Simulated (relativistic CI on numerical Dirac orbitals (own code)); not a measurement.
# Ra²⁺: one ion under different settings

Aim: see what numerical and physical settings do to the SCF, the total energy and the lowest levels of Ra²⁺.

The numbers are computed with relativistic CI on numerical Dirac orbitals (own code) version 3 (Dirac-Coulomb-Breit CI, KLI orbitals optimised for each configuration, model QED (radiative potential, 1s self-energy scaled to tabulated hydrogen-like ionisation energies), numerical settings as typed), except any that are marked as measured or tabulated.

**1. The atom as given**

| Property | Result |
| --- | --- |
| ion | Ra²⁺ (Ra III) |
| nuclear charge | 88 |
| electrons | 86 |
| isotope | A = 226 |

**2. Usual settings**

The run's settings:

```ini
atom Ra  Z=88  charge=2  electrons=86
nucleus A=226  rms_radius_fm=5.7211
hamiltonian dirac-coulomb  breit=on  qed=on  c_scale=1
orbitals kli  potential=per-configuration
slater_scale 1
correlation none
mixing on
grid step=0.0125 r_max=86.5
scf mixing=0.4 start=green max_iterations=150 tolerance=2e-08 node_fill=0.05
configurations
  [Xe] 4f14 5d10 6s2 6p6
  [Xe] 4f14 5d10 6s2 6p5 6d
end
```

The run is started by

```console
python run_levels.py task.json out
```

task.json lists these runs, among others, and the program works through them in turn.

The program writes no log. Results of the run, from its result record (rounded, main fields):

```text
{
  "status": "converged",
  "levels [i, E_cm, J2, conf, term, w_term, w_jj]": [
    [0, 0, 0, "6p6", "1S", 1, 1],
    [1, 115581.97, 0, "6p5 6d", "3P*", 1, 1],
    [2, 118526.56, 2, "6p5 6d", "3P*", 0.8726, 0.7944],
    [3, 122851.04, 8, "6p5 6d", "3F*", 1, 1],
    [4, 123526.03, 4, "6p5 6d", "3P*", 0.6107, 0.6948],
    [5, 124545.67, 6, "6p5 6d", "3F*", 0.6296, 0.973],
    [6, 127977.99, 4, "6p5 6d", "1D*", 0.4946, 0.7029],
    [7, 131493.66, 6, "6p5 6d", "3D*", 0.6261, 0.9785],
    [8, 147703.3, 2, "6p5 6d", "3D*", 0.6485, 0.6592],
    [9, 172323.44, 4, "6p5 6d", "3F*", 0.6882, 0.9911],
    [10, 175073.1, 4, "6p5 6d", "3D*", 0.4341, 0.9824],
    [11, 176821.28, 6, "6p5 6d", "1F*", 0.374, 0.9939],
    [12, 193567.54, 2, "6p5 6d", "1P*", 0.7203, 0.8475]
  ],
  "total_energy [Ha]": -24973.150231,
  "n_levels_all": 13,
  "overlap": 1.36259e-11,
  "scf_iterations": [12, 13],
  "orbital_energies [Ha]": {"1s": -3815.1, "2s": -700.732, "2p1/2": -675.003, "2p3/2": -562.29, "3s": -174.235, "3p1/2": -162.483, "3p3/2": -136.83, "3d3/2": -117.804, "3d5/2": -112.486, "4s": -43.3091, "4p1/2": -38.0683, "4p3/2": -31.5404, "4d3/2": -23.0766, "4d5/2": -21.8626, "4f5/2": -10.7871, "4f7/2": -10.4856, "5s": -9.42137, "5p1/2": -7.47673, "5p3/2": -6.05793, "5d3/2": -3.23671, "5d5/2": -3.03659, "6s": -1.88041, "6p1/2": -1.36745, "6p3/2": -1.16061},
  "configurations [conf, odd, states, E_av_Ha, breit_Ha, qed_Ha]": [
    ["6p6", 0, 1, -25027.35109, 31.93, 22.27],
    ["6p5 6d", 1, 60, -25026.69442, 31.93, 22.27]
  ],
  "scf_steps of the first configuration [iteration, E_Ha, residual, outer_eigenvalue_Ha]": [
    [1, -24987.33534, 2.92, -1.878],
    [2, -25023.53114, 0.987, -1.265],
    [3, -25027.06371, 0.306, -1.126],
    [4, -25027.33721, 0.113, -1.186],
    [5, -25027.35173, 0.0246, -1.167],
    [6, -25027.34993, 0.00687, -1.158],
    [7, -25027.35119, 0.000814, -1.161],
    [8, -25027.35106, 0.000185, -1.161],
    [9, -25027.35108, 4.94e-05, -1.161],
    [10, -25027.35109, 1.2e-06, -1.161],
    [11, -25027.35109, 2.7e-07, -1.161],
    [12, -25027.35109, 4.5e-09, -1.161]
  ]
}
```

Run time: 0.29 s. Hardware: 1 thread of Neoverse-V1, shared host.

**3. Breit term off**

The settings differ from step 2 so:

```diff
@@ -2,3 +2,3 @@
 nucleus A=226  rms_radius_fm=5.7211
-hamiltonian dirac-coulomb  breit=on  qed=on  c_scale=1
+hamiltonian dirac-coulomb  breit=off  qed=on  c_scale=1
 orbitals kli  potential=per-configuration
```

Main fields:

```text
{
  "status": "converged",
  "levels [i, E_cm, J2, conf, term, w_term]": [
    [0, 0, 0, "6p6", "1S", 1],
    [1, 115662.97, 0, "6p5 6d", "3P*", 1],
    [2, 118630.58, 2, "6p5 6d", "3P*", 0.8714],
    [3, 123010.85, 8, "6p5 6d", "3F*", 1],
    [4, 123672.61, 4, "6p5 6d", "3P*", 0.6075],
    [5, 124636.37, 6, "6p5 6d", "3F*", 0.6284],
    [6, 128087.47, 4, "6p5 6d", "1D*", 0.4985],
    [7, 131650.35, 6, "6p5 6d", "3D*", 0.627],
    "... 5 more rows left out ..."
  ],
  "total_energy [Ha]": -25005.083078,
  "n_levels_all": 13,
  "overlap": 1.36259e-11,
  "scf_iterations": [12, 13],
  "orbital_energies [Ha]": {"1s": -3815.1, "2s": -700.732, "2p1/2": -675.003, "2p3/2": -562.29, "3s": -174.235, "3p1/2": -162.483, "3p3/2": -136.83, "3d3/2": -117.804, "3d5/2": -112.486, "4s": -43.3091, "4p1/2": -38.0683, "4p3/2": -31.5404, "4d3/2": -23.0766, "4d5/2": -21.8626, "4f5/2": -10.7871, "4f7/2": -10.4856, "5s": -9.42137, "5p1/2": -7.47673, "5p3/2": -6.05793, "5d3/2": -3.23671, "5d5/2": -3.03659, "6s": -1.88041, "6p1/2": -1.36745, "6p3/2": -1.16061},
  "configurations [conf, odd, states, E_av_Ha, breit_Ha, qed_Ha]": [
    ["6p6", 0, 1, -25027.35109, 0, 22.27],
    ["6p5 6d", 1, 60, -25026.69442, 0, 22.27]
  ],
  "scf_steps of the first configuration [iteration, E_Ha, residual, outer_eigenvalue_Ha]": [
    [1, -24987.33534, 2.92, -1.878],
    [2, -25023.53114, 0.987, -1.265],
    [3, -25027.06371, 0.306, -1.126],
    [4, -25027.33721, 0.113, -1.186],
    [5, -25027.35173, 0.0246, -1.167],
    [6, -25027.34993, 0.00687, -1.158],
    [7, -25027.35119, 0.000814, -1.161],
    [8, -25027.35106, 0.000185, -1.161],
    [9, -25027.35108, 4.94e-05, -1.161],
    [10, -25027.35109, 1.2e-06, -1.161],
    [11, -25027.35109, 2.7e-07, -1.161],
    [12, -25027.35109, 4.5e-09, -1.161]
  ]
}
```

It took 0.27 s on 1 thread of Neoverse-V1, shared host.

**4. Potential mixing 0.2**

The run's settings:

```ini
atom Ra  Z=88  charge=2  electrons=86
nucleus A=226  rms_radius_fm=5.7211
hamiltonian dirac-coulomb  breit=on  qed=on  c_scale=1
orbitals kli  potential=per-configuration
slater_scale 1
correlation none
mixing on
grid step=0.0125 r_max=86.5
scf mixing=0.2 start=green max_iterations=150 tolerance=2e-08 node_fill=0.05
configurations
  [Xe] 4f14 5d10 6s2 6p6
  [Xe] 4f14 5d10 6s2 6p5 6d
end
```

Main fields:

```text
{
  "status": "converged",
  "levels [i, E_cm, J2, conf, term, w_term]": [
    [0, 0, 0, "6p6", "1S", 1],
    [1, 115581.97, 0, "6p5 6d", "3P*", 1],
    [2, 118526.56, 2, "6p5 6d", "3P*", 0.8726],
    [3, 122851.04, 8, "6p5 6d", "3F*", 1],
    [4, 123526.03, 4, "6p5 6d", "3P*", 0.6107],
    [5, 124545.67, 6, "6p5 6d", "3F*", 0.6296],
    [6, 127977.99, 4, "6p5 6d", "1D*", 0.4946],
    [7, 131493.66, 6, "6p5 6d", "3D*", 0.6261],
    "... 5 more rows left out ..."
  ],
  "total_energy [Ha]": -24973.150231,
  "n_levels_all": 13,
  "overlap": 1.36252e-11,
  "scf_iterations": [13, 13],
  "orbital_energies [Ha]": {"1s": -3815.1, "2s": -700.732, "2p1/2": -675.003, "2p3/2": -562.29, "3s": -174.235, "3p1/2": -162.483, "3p3/2": -136.83, "3d3/2": -117.804, "3d5/2": -112.486, "4s": -43.3091, "4p1/2": -38.0683, "4p3/2": -31.5404, "4d3/2": -23.0766, "4d5/2": -21.8626, "4f5/2": -10.7871, "4f7/2": -10.4856, "5s": -9.42137, "5p1/2": -7.47673, "5p3/2": -6.05793, "5d3/2": -3.23671, "5d5/2": -3.03659, "6s": -1.88041, "6p1/2": -1.36745, "6p3/2": -1.16061},
  "configurations [conf, odd, states, E_av_Ha, breit_Ha, qed_Ha]": [
    ["6p6", 0, 1, -25027.35109, 31.93, 22.27],
    ["6p5 6d", 1, 60, -25026.69442, 31.93, 22.27]
  ],
  "scf_steps of the first configuration [iteration, E_Ha, residual, outer_eigenvalue_Ha]": [
    [1, -24987.33534, 2.92, -1.878],
    [2, -25010.07274, 1.89, -1.539],
    [3, -25026.7346, 0.392, -1.099],
    [4, -25027.04407, 0.342, -1.162],
    [5, -25027.34934, 0.0578, -1.176],
    [6, -25027.34552, 0.026, -1.153],
    [7, -25027.34916, 0.0108, -1.157],
    [8, -25027.35119, 0.0008, -1.161],
    [9, -25027.35107, 8.5e-05, -1.161],
    [10, -25027.35108, 6.62e-05, -1.161],
    [11, -25027.35109, 8.38e-06, -1.161],
    [12, -25027.35109, 9.08e-08, -1.161],
    [13, -25027.35109, 8.86e-09, -1.161]
  ]
}
```

Wall time 0.31 s (1 thread of Neoverse-V1, shared host).

**5. Speed-of-light factor 1.25, Slater scale 0.5, end of the grid 259.5**

The run's settings:

```ini
atom Ra  Z=88  charge=2  electrons=86
nucleus A=226  rms_radius_fm=5.7211
hamiltonian dirac-coulomb  breit=on  qed=on  c_scale=1.25
orbitals kli  potential=per-configuration
slater_scale 0.5
correlation none
mixing on
grid step=0.0125 r_max=259.5
scf mixing=0.4 start=green max_iterations=150 tolerance=2e-08 node_fill=0.05
configurations
  [Xe] 4f14 5d10 6s2 6p6
  [Xe] 4f14 5d10 6s2 6p5 6d
end
```

Main fields:

```text
{
  "status": "converged",
  "levels [i, E_cm, J2, conf, term, w_term]": [
    [0, 0, 0, "6p6", "1S", 1],
    [1, 121906.12, 0, "6p5 6d", "3P*", 1],
    [2, 123497.11, 2, "6p5 6d", "3P*", 0.8637],
    [3, 126105.77, 8, "6p5 6d", "3F*", 1],
    [4, 126282.46, 4, "6p5 6d", "3P*", 0.5759],
    [5, 126479.18, 6, "6p5 6d", "3F*", 0.6254],
    [6, 128405.83, 4, "6p5 6d", "1D*", 0.5359],
    [7, 130603.39, 6, "6p5 6d", "3D*", 0.6371],
    "... 5 more rows left out ..."
  ],
  "total_energy [Ha]": -24187.993022,
  "n_levels_all": 13,
  "overlap": 1.59506e-11,
  "scf_iterations": [12, 12],
  "orbital_energies [Ha]": {"1s": -3625.7, "2s": -648.238, "2p1/2": -625.017, "2p3/2": -560.909, "3s": -161.062, "3p1/2": -150.225, "3p3/2": -135.732, "3d3/2": -117.14, "3d5/2": -113.767, "4s": -39.8782, "4p1/2": -35.0153, "4p3/2": -31.344, "4d3/2": -23.0324, "4d5/2": -22.2644, "4f5/2": -11.1869, "4f7/2": -10.989, "5s": -8.67975, "5p1/2": -6.88247, "5p3/2": -6.08505, "5d3/2": -3.29588, "5d5/2": -3.16737, "6s": -1.76626, "6p1/2": -1.2964, "6p3/2": -1.17995},
  "configurations [conf, odd, states, E_av_Ha, breit_Ha, qed_Ha]": [
    ["6p6", 0, 1, -24223.58375, 19.4, 16.19],
    ["6p5 6d", 1, 60, -24222.95665, 19.4, 16.19]
  ],
  "scf_steps of the first configuration [iteration, E_Ha, residual, outer_eigenvalue_Ha]": [
    [1, -24194.16473, 2.62, -1.815],
    [2, -24220.96376, 0.777, -1.269],
    [3, -24223.42432, 0.239, -1.144],
    [4, -24223.57529, 0.0902, -1.202],
    [5, -24223.58424, 0.0179, -1.185],
    [6, -24223.58304, 0.0049, -1.178],
    [7, -24223.5838, 0.000432, -1.18],
    [8, -24223.58373, 0.000128, -1.18],
    [9, -24223.58375, 3.03e-05, -1.18],
    [10, -24223.58375, 1.79e-07, -1.18],
    [11, -24223.58375, 6.74e-08, -1.18],
    [12, -24223.58375, 9.96e-10, -1.18]
  ]
}
```

It took 0.29 s on 1 thread of Neoverse-V1, shared host.

A changed speed of light describes a fictitious ion. The QED potentials keep the true α.

**6. Node fill 5**

The run's settings:

```ini
atom Ra  Z=88  charge=2  electrons=86
nucleus A=226  rms_radius_fm=5.7211
hamiltonian dirac-coulomb  breit=on  qed=on  c_scale=1
orbitals kli  potential=per-configuration
slater_scale 1
correlation none
mixing on
grid step=0.0125 r_max=86.5
scf mixing=0.4 start=green max_iterations=64 tolerance=2e-08 node_fill=5
configurations
  [Xe] 4f14 5d10 6s2 6p6
  [Xe] 4f14 5d10 6s2 6p5 6d
end
```

Main fields:

```text
{
  "status": "converged",
  "levels [i, E_cm, J2, conf, term, w_term]": [
    [0, 0, 0, "6p6", "1S", 1],
    [1, 113368.73, 0, "6p5 6d", "3P*", 1],
    [2, 116284.53, 2, "6p5 6d", "3P*", 0.8528],
    [3, 120823.56, 8, "6p5 6d", "3F*", 1],
    [4, 121254.06, 4, "6p5 6d", "3P*", 0.5502],
    [5, 121397.75, 6, "6p5 6d", "3F*", 0.6085],
    [6, 124842.62, 4, "6p5 6d", "1D*", 0.5548],
    [7, 128435.64, 6, "6p5 6d", "3D*", 0.643],
    "... 5 more rows left out ..."
  ],
  "total_energy [Ha]": -24972.098608,
  "n_levels_all": 13,
  "overlap": 1.20973e-11,
  "scf_iterations": [12, 12],
  "orbital_energies [Ha]": {"1s": -3800.89, "2s": -694.052, "2p1/2": -667.294, "2p3/2": -555.627, "3s": -171.279, "3p1/2": -159.283, "3p3/2": -134.012, "3d3/2": -114.784, "3d5/2": -109.591, "4s": -41.8831, "4p1/2": -36.6137, "4p3/2": -30.2217, "4d3/2": -21.7894, "4d5/2": -20.6167, "4f5/2": -9.67098, "4f7/2": -9.38676, "5s": -8.84221, "5p1/2": -6.9263, "5p3/2": -5.5795, "5d3/2": -2.84792, "5d5/2": -2.66535, "6s": -1.69338, "6p1/2": -1.2103, "6p3/2": -1.02903},
  "configurations [conf, odd, states, E_av_Ha, breit_Ha, qed_Ha]": [
    ["6p6", 0, 1, -25025.91715, 31.62, 22.2],
    ["6p5 6d", 1, 60, -25025.26319, 31.62, 22.2]
  ],
  "scf_steps of the first configuration [iteration, E_Ha, residual, outer_eigenvalue_Ha]": [
    [1, -24987.33534, 3.46, -1.878],
    [2, -25025.74597, 1.14, -1.169],
    [3, -25025.6918, 0.355, -1.01],
    [4, -25026.36731, 0.162, -1.059],
    [5, -25025.9895, 0.0319, -1.035],
    [6, -25025.88382, 0.0114, -1.026],
    [7, -25025.92271, 0.00189, -1.029],
    [8, -25025.91741, 8.54e-05, -1.029],
    [9, -25025.91718, 6.88e-06, -1.029],
    [10, -25025.91713, 6.5e-06, -1.029],
    [11, -25025.91716, 1.68e-06, -1.029],
    [12, -25025.91715, 1.83e-08, -1.029]
  ]
}
```

It took 0.29 s on 1 thread of Neoverse-V1, shared host.

A bad setting: its result is shown only for the comparison.

**7. The runs side by side**

| setting | total energy less usual (Ha) | largest shift of a level among the lowest eight of both runs, same label and place (cm⁻¹) | SCF iterations | time | lowest level | kind of change |
| --- | --- | --- | --- | --- | --- | --- |
| usual | 0 | 0 | 25 | 0.29 s | 6p6 1S0 | - |
| Breit term off | -31.9 | 160 | 25 | 0.27 s | 6p6 1S0 | model term |
| potential mixing 0.2 | 0 | 0 | 26 | 0.31 s | 6p6 1S0 | numerical |
| speed-of-light factor 1.25, Slater scale 0.5, end of the grid 259.5 | 785 | 6320 | 24 | 0.29 s | 6p6 1S0 | unphysical constant |
| node fill 5 | 1.05 | 3150 | 24 | 0.29 s | 6p6 1S0 | unsound |

**8. Results**

| quantity | value |
| --- | --- |
| lowest level, usual settings | 6p6 1S0 |
| total energy | -24973.1502 Ha |
| first excitation | 115582 cm⁻¹ |

**Reading.** Among the runs whose levels can be followed, they move most under «speed-of-light factor 1.25, Slater scale 0.5, end of the grid 259.5» (unphysical constant), by up to 6320 cm⁻¹. No visible change in the result comes from «potential mixing 0.2». Only the listed configurations are in the model. Near neutrality, missing correlation can shift configurations against each other by thousands of cm⁻¹.
